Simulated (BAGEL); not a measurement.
**A workflow on GeHF3 (SMILES [F][GeH]([F])[F])**

Aim: a single-point energy (HF/def2-SV(P)), then the energy (NEVPT2(2,2)/def2-SV(P)) of GeHF3. 

Program for the calculation: BAGEL 1.2.2.

2 further runs of the same task are left out: 2 set aside as unsound or not needed.

## Step 1: The structure to begin with

GeHF3 has 5 atoms, charge 0, and is taken as a singlet. As SMILES, `[F][GeH]([F])[F]`. The Ge2–H5 distance was set to 3.487 Å, away from the relaxed value. At this shape a bond of the SMILES string is far longer than usual.

Bond lengths: F1–Ge2 1.707 Å, Ge2–F3 1.707 Å, Ge2–F4 1.707 Å. Angles: F1–Ge2–F3 106.4°, F1–Ge2–F4 106.4°, F3–Ge2–F4 106.4°.

## Step 2: A single-point energy at HF/def2-SV(P) (density fitting with svp-jkfit) (run 1)

Input file calc.json:

```json
{ "bagel": [

{
  "title": "molecule",
  "basis": "def2-sv_p_.json",
  "df_basis": "svp-jkfit",
  "angstrom": false,
  "geometry": [
    { "atom": "F", "xyz": [ -4.13154035, -1.64765788,  3.44709856 ] },
    { "atom": "Ge", "xyz": [ -3.47882895, -0.27685055,  0.60060410 ] },
    { "atom": "F", "xyz": [ -4.93146142,  2.60384796,  0.62328081 ] },
    { "atom": "F", "xyz": [ -4.99760183, -2.04431139, -1.63059554 ] },
    { "atom": "H", "xyz": [  2.99559385,  0.18387035, -0.53989475 ] }
  ]
},
{
  "title": "hf"
},
{
  "title": "print",
  "file": "orbitals.molden",
  "orbitals": true
}

]}
```

The basis set def2-SV(P) is read from a file made from the Basis Set Exchange's data (not shown).

Command:

```sh
$ BAGEL_NUM_THREADS=1 BAGEL calc.json > calc.out
```

What it wrote:

```text
* using 1 threads per process

  ===============================================================
  ===============================================================

  *** Geometry ***

  { "atom" : "F", "xyz" : [     -4.131540,     -1.647658,      3.447099 ] },
  { "atom" : "Ge", "xyz" : [     -3.478829,     -0.276851,      0.600604 ] },
  { "atom" : "F", "xyz" : [     -4.931461,      2.603848,      0.623281 ] },
  { "atom" : "F", "xyz" : [     -4.997602,     -2.044311,     -1.630596 ] },
  { "atom" : "H", "xyz" : [      2.995594,      0.183870,     -0.539895 ] },

  Number of auxiliary basis functions:      515

  Since a DF basis is specified, we compute 2- and 3-index integrals:
    o Being stored without compression. Storage requirement is 0.024 GB

  Number of basis functions:       76
  Number of electrons      :       60

    * METHOD: MOLECULE                             0.20

  *** RHF ***

  === Nuclear Repulsion ===
   322.9233200592

      * DIIS with orbital gradients will be used.

  === RHF iteration (def2-sv_p_.json) ===
      0      -2373.20637416          0.02631205           0.07
      1      -2373.32618185          0.02344363           0.07
      2      -2373.62621870          0.00180947           0.07
      3      -2373.63132364          0.00109858           0.06
      4      -2373.63230878          0.00026322           0.06
      5      -2373.63238859          0.00008534           0.06
      6      -2373.63239570          0.00003394           0.06
      7      -2373.63239696          0.00000651           0.07
      8      -2373.63239700          0.00000359           0.06
      9      -2373.63239701          0.00000062           0.06
     10      -2373.63239701          0.00000034           0.07
     11      -2373.63239701          0.00000009           0.07
     12      -2373.63239701          0.00000003           0.06
     13      -2373.63239701          0.00000001           0.06
     14      -2373.63239701          0.00000000           0.06
    * SCF iteration converged.

    * Permanent dipole moment:
           (   -0.803458,    -0.056970,     0.141280) a.u.

    * METHOD: HF                                   1.14

    * METHOD: PRINT                                0.01

  ===============================================================
```

It took 1.5 s on 1 thread of Arm Neoverse V2, shared host; peak memory 0.15 GiB.

## Step 3: A single-point energy at NEVPT2(2,2)/def2-SV(P) (density fitting with svp-jkfit) (run 2)

Input file calc.json:

```json
{ "bagel" : [

{
  "title" : "molecule",
  "basis" : "def2-sv_p_.json",
  "df_basis" : "svp-jkfit",
  "geometry" : [
    { "atom" : "F", "xyz" : [    -4.13154035,    -1.64765788,     3.44709856 ] },
    { "atom" : "Ge", "xyz" : [    -3.47882895,    -0.27685055,     0.60060410 ] },
    { "atom" : "F", "xyz" : [    -4.93146142,     2.60384796,     0.62328081 ] },
    { "atom" : "F", "xyz" : [    -4.99760183,    -2.04431139,    -1.63059554 ] },
    { "atom" : "H", "xyz" : [     2.99559385,     0.18387035,    -0.53989475 ] }
  ]
},

{
  "title" : "hf"
},

{
  "title" : "nevpt2",
  "nstate" : 1,
  "nact" : 2,
  "nclosed" : 29,
  "active" : [30, 31],
  "maxiter" : 200,
  "natocc" : "true",
  "ncore" : 12
},

{
  "title" : "print",
  "file" : "orbitals.molden",
  "orbitals" : "true"
}

]}
```

The basis set def2-SV(P) is read from a file made from the Basis Set Exchange's data (not shown).

Command:

```sh
$ BAGEL_NUM_THREADS=1 BAGEL calc.json > calc.out
```

What it wrote:

```text
* using 1 threads per process

  ===============================================================
  ===============================================================

  *** Geometry ***

  { "atom" : "F", "xyz" : [     -4.131540,     -1.647658,      3.447099 ] },
  { "atom" : "Ge", "xyz" : [     -3.478829,     -0.276851,      0.600604 ] },
  { "atom" : "F", "xyz" : [     -4.931461,      2.603848,      0.623281 ] },
  { "atom" : "F", "xyz" : [     -4.997602,     -2.044311,     -1.630596 ] },
  { "atom" : "H", "xyz" : [      2.995594,      0.183870,     -0.539895 ] },

  Number of auxiliary basis functions:      515

  Since a DF basis is specified, we compute 2- and 3-index integrals:
    o Being stored without compression. Storage requirement is 0.024 GB

  Number of basis functions:       76
  Number of electrons      :       60

    * METHOD: MOLECULE                             0.20

  *** RHF ***

  === Nuclear Repulsion ===
   322.9233200592

      * DIIS with orbital gradients will be used.

  === RHF iteration (def2-sv_p_.json) ===
      0      -2373.20637416          0.02631205           0.07
      1      -2373.32618185          0.02344363           0.07
      2      -2373.62621870          0.00180947           0.07
      3      -2373.63132364          0.00109858           0.07
      4      -2373.63230878          0.00026322           0.07
      5      -2373.63238859          0.00008534           0.07
      6      -2373.63239570          0.00003394           0.07
      7      -2373.63239696          0.00000651           0.07
      8      -2373.63239700          0.00000359           0.07
      9      -2373.63239701          0.00000062           0.06
     10      -2373.63239701          0.00000034           0.07
     11      -2373.63239701          0.00000009           0.07
     12      -2373.63239701          0.00000003           0.07
     13      -2373.63239701          0.00000001           0.07
     14      -2373.63239701          0.00000000           0.07
    * SCF iteration converged.

    * Permanent dipole moment:
           (   -0.803458,    -0.056970,     0.141280) a.u.

    * METHOD: HF                                   1.16

    * freezing 12 orbitals
  ---------------------------
      CASSCF calculation
  ---------------------------

    ==== Active orbitals : =====
         Orbital 30
         Orbital 31
    ============================

    * nstate   :      1
    * nclosed  :     29
    * nact     :      2
    * nvirt    :     45
  === CASSCF iteration (def2-sv_p_.json) ===

    * Using the second-order algorithm

      0  0     -2373.73217922     5.26e-03      0.02

      1  0     -2373.74980030     3.28e-04      0.33

      2  0     -2373.74984671     4.68e-05      0.32

      3  0     -2373.74984764     8.36e-06      0.33

      4  0     -2373.74984767     1.54e-06      0.31

      5  0     -2373.74984767     2.84e-07      0.32

      6  0     -2373.74984767     5.27e-08      0.31

      7  0     -2373.74984767     9.76e-09      0.28

    * Second-order optimization converged. *

     guess   0:   closed 1.                   open ..

  === FCI iteration ===

      0  0     -2373.61855880     8.91e-02      0.00
      1  0     -2373.74908034     8.28e-03      0.00
      2  0 *   -2373.74984767     7.23e-16      0.00

     * ci vector, state   0, <S^2> = 0.0000
       2.     0.8042937148
       .2    -0.5942319584

  === DF-NEVPT2 calculation ===

    * 3-index integral transformation done
    * assembly done

      NEVPT2 correlation energy:   -0.7640013528      0.13

          (+0)     -0.7182017308
          (+0)'    -0.0029866830
          (+1)     -0.0221115736
          (+1)'    -0.0000000000
          (+2)     -0.0000522380
          (-1)     -0.0205423326
          (-1)'     0.0000000000
          (-2)     -0.0001067947

      NEVPT2 total energy:       -2374.5138490206

    * METHOD: NEVPT2                               2.61

    * METHOD: PRINT                                0.01

  ===============================================================
```

Run time: 4.2 s. Hardware: 1 thread of Arm Neoverse V2, shared host; peak memory 0.15 GiB.

## Step 4: Outcome

```
                                   quantity           value
         run 1, HF/def2-SV(P): total energy  -2373.63240 Eh
        run 1, HF/def2-SV(P): dipole moment          2.08 D
          run 1, HF/def2-SV(P): HOMO energy        -9.68 eV
          run 1, HF/def2-SV(P): LUMO energy        -3.36 eV
        run 1, HF/def2-SV(P): HOMO–LUMO gap         6.32 eV
run 2, NEVPT2(2,2)/def2-SV(P): total energy  -2374.51385 Eh
```

**Reading.** One bond (run 1, HF/def2-SV(P)) is far stretched, which a spin-restricted single reference describes badly; a broken-symmetry solution may lie lower.
